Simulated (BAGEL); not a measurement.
# AlGeH4Cl (SMILES [Cl][AlH][GeH3]): HF/3-21G (density fitting with qzvpp-jkfit)

Aim: the energy change on altering one bond length of AlGeH4Cl at HF/3-21G (density fitting with qzvpp-jkfit), from 2 runs. 

The calculation is run with BAGEL 1.2.2.

6 further runs of the same task are left out: 2 that didn't finish, 4 set aside as unsound or not needed.

## Step 1: The structure to begin with

AlGeH4Cl: 7 atoms, total charge 0, spin state singlet. SMILES: `[Cl][AlH][GeH3]`. The shape is that of a PBE0-D4/def2-TZVP optimisation.

Bond lengths: Cl1–Al2 2.102 Å, Al2–Ge3 2.467 Å, Al2–H4 1.580 Å, Ge3–H5 1.540 Å, Ge3–H6 1.540 Å, Ge3–H7 1.540 Å. Angles: Cl1–Al2–Ge3 116.8°, Cl1–Al2–H4 116.5°, Ge3–Al2–H4 126.7°, Al2–Ge3–H5 111.0°, Al2–Ge3–H6 111.0°, Al2–Ge3–H7 112.3°, H5–Ge3–H6 107.2°, H5–Ge3–H7 107.6°, H6–Ge3–H7 107.6°.

## Step 2: A single-point energy at HF/3-21G (density fitting with qzvpp-jkfit)

input.json

```json
{ "bagel" : [

{
  "title" : "molecule",
  "basis" : "3-21g",
  "df_basis" : "qzvpp-jkfit",
  "angstrom" : "true",
  "geometry" : [
    { "atom" : "Cl", "xyz" : [   -2.499300,   -1.527200,   -0.126900 ] },
    { "atom" : "Al", "xyz" : [   -0.425400,   -1.314700,    0.144500 ] },
    { "atom" : "Ge", "xyz" : [    0.501100,    0.959800,   -0.093300 ] },
    { "atom" : "H", "xyz" : [    0.379500,   -2.632000,    0.480000 ] },
    { "atom" : "H", "xyz" : [    0.225700,    1.522500,   -1.499900 ] },
    { "atom" : "H", "xyz" : [   -0.144000,    1.926400,    0.916800 ] },
    { "atom" : "H", "xyz" : [    2.023700,    0.997300,    0.133100 ] }
  ]
},
{ "title" : "hf", "charge" : 0 },
{ "title" : "print", "file" : "orbitals.molden", "orbitals" : "true" }

]}
```

Run with:

```
BAGEL_NUM_THREADS=1 BAGEL input.json > input.out
```

The log of the run:

```text
* using 1 threads per process

  ===============================================================
  ===============================================================

  *** Geometry ***

  { "atom" : "Cl", "xyz" : [     -4.722993,     -2.885990,     -0.239806 ] },
  { "atom" : "Al", "xyz" : [     -0.803889,     -2.484423,      0.273065 ] },
  { "atom" : "Ge", "xyz" : [      0.946942,      1.813759,     -0.176311 ] },
  { "atom" : "H", "xyz" : [      0.717151,     -4.973759,      0.907069 ] },
  { "atom" : "H", "xyz" : [      0.426511,      2.877108,     -2.834400 ] },
  { "atom" : "H", "xyz" : [     -0.272121,      3.640368,      1.732501 ] },
  { "atom" : "H", "xyz" : [      3.824239,      1.884624,      0.251523 ] },

  Number of auxiliary basis functions:      594

  Since a DF basis is specified, we compute 2- and 3-index integrals:
    o Being stored without compression. Storage requirement is 0.015 GB

  Number of basis functions:       56
  Number of electrons      :       66

    * METHOD: MOLECULE                             0.24

  *** RHF ***

  === Nuclear Repulsion ===
   276.6386202032

      * DIIS with orbital gradients will be used.

  === RHF iteration (3-21g) ===
      0      -2765.53674091          0.00793507           0.07
      1      -2765.58170806          0.00275618           0.06
      2      -2765.58656874          0.00072567           0.06
      3      -2765.58702738          0.00006758           0.06
      4      -2765.58703266          0.00001626           0.07
      5      -2765.58703300          0.00000408           0.06
      6      -2765.58703303          0.00000105           0.06
      7      -2765.58703303          0.00000020           0.06
      8      -2765.58703303          0.00000005           0.06
      9      -2765.58703303          0.00000001           0.06
     10      -2765.58703303          0.00000000           0.06
    * SCF iteration converged.

    * Permanent dipole moment:
           (   -0.995155,    -0.071816,    -0.135464) a.u.

    * METHOD: HF                                   0.86

    * METHOD: PRINT                                0.01

  ===============================================================
```

Wall time 1.3 s (1 thread of Arm Neoverse V2, shared host); peak memory 0.11 GiB.

## Step 3: The distorted shape at the same level

job.json

```json
{ "bagel" : [

{
  "title" : "molecule",
  "basis" : "3-21g",
  "df_basis" : "qzvpp-jkfit",
  "angstrom" : true,
  "geometry" : [
    { "atom" : "Cl", "xyz" : [   -2.638288,   -1.868407,   -0.091227 ] },
    { "atom" : "Al", "xyz" : [   -0.564388,   -1.655907,    0.180173 ] },
    { "atom" : "Ge", "xyz" : [    0.501100,    0.959800,   -0.093300 ] },
    { "atom" : "H", "xyz" : [    0.240512,   -2.973207,    0.515673 ] },
    { "atom" : "H", "xyz" : [    0.225700,    1.522500,   -1.499900 ] },
    { "atom" : "H", "xyz" : [   -0.144000,    1.926400,    0.916800 ] },
    { "atom" : "H", "xyz" : [    2.023700,    0.997300,    0.133100 ] }
  ]
},
{
  "title" : "hf"
},
{
  "title" : "print",
  "file" : "orbitals.molden",
  "orbitals" : true
}

]}
```

Run with:

```
BAGEL_NUM_THREADS=1 BAGEL job.json > job.out
```

The log of the run:

```text
* using 1 threads per process

  ===============================================================
  ===============================================================

  *** Geometry ***

  { "atom" : "Cl", "xyz" : [     -4.985642,     -3.530778,     -0.172394 ] },
  { "atom" : "Al", "xyz" : [     -1.066539,     -3.129211,      0.340478 ] },
  { "atom" : "Ge", "xyz" : [      0.946942,      1.813759,     -0.176311 ] },
  { "atom" : "H", "xyz" : [      0.454502,     -5.618547,      0.974481 ] },
  { "atom" : "H", "xyz" : [      0.426511,      2.877108,     -2.834400 ] },
  { "atom" : "H", "xyz" : [     -0.272121,      3.640368,      1.732501 ] },
  { "atom" : "H", "xyz" : [      3.824239,      1.884624,      0.251523 ] },

  Number of auxiliary basis functions:      594

  Since a DF basis is specified, we compute 2- and 3-index integrals:
    o Being stored without compression. Storage requirement is 0.015 GB

  Number of basis functions:       56
  Number of electrons      :       66

    * METHOD: MOLECULE                             0.24

  *** RHF ***

  === Nuclear Repulsion ===
   257.8665927097

      * DIIS with orbital gradients will be used.

  === RHF iteration (3-21g) ===
      0      -2765.52439431          0.00780593           0.07
      1      -2765.56895618          0.00275780           0.06
      2      -2765.57394384          0.00075032           0.06
      3      -2765.57444670          0.00007229           0.06
      4      -2765.57445281          0.00001700           0.06
      5      -2765.57445319          0.00000437           0.06
      6      -2765.57445322          0.00000119           0.06
      7      -2765.57445322          0.00000022           0.06
      8      -2765.57445322          0.00000006           0.06
      9      -2765.57445322          0.00000002           0.06
     10      -2765.57445322          0.00000000           0.06
    * SCF iteration converged.

    * Permanent dipole moment:
           (   -0.969734,     0.012002,    -0.145593) a.u.

    * METHOD: HF                                   0.86

    * METHOD: PRINT                                0.01

  ===============================================================
```

Wall time 1.3 s (1 thread of Arm Neoverse V2, shared host); peak memory 0.11 GiB.

## Step 4: What came out

At HF/3-21G (density fitting with qzvpp-jkfit):

| quantity | value |
| --- | --- |
| first shape: total energy | -2765.58703 Eh |
| first shape: dipole moment | 2.56 D |
| first shape: HOMO energy | -10.43 eV |
| first shape: LUMO energy | 0.48 eV |
| first shape: HOMO–LUMO gap | 10.91 eV |
| distorted shape: total energy | -2765.57445 Eh |
| distorted shape: dipole moment | 2.49 D |
| distorted shape: HOMO energy | -9.74 eV |
| distorted shape: LUMO energy | 0.48 eV |
| distorted shape: HOMO–LUMO gap | 10.22 eV |
| energy change with the Al2–Ge3 bond stretched from 2.467 to 2.838 Å | 0.342 eV |

With the Al2–Ge3 bond stretched from 2.467 to 2.838 Å the energy rises by 0.34 eV (7.9 kcal/mol). The first shape isn't relaxed at this level, so the change isn't measured from a minimum.
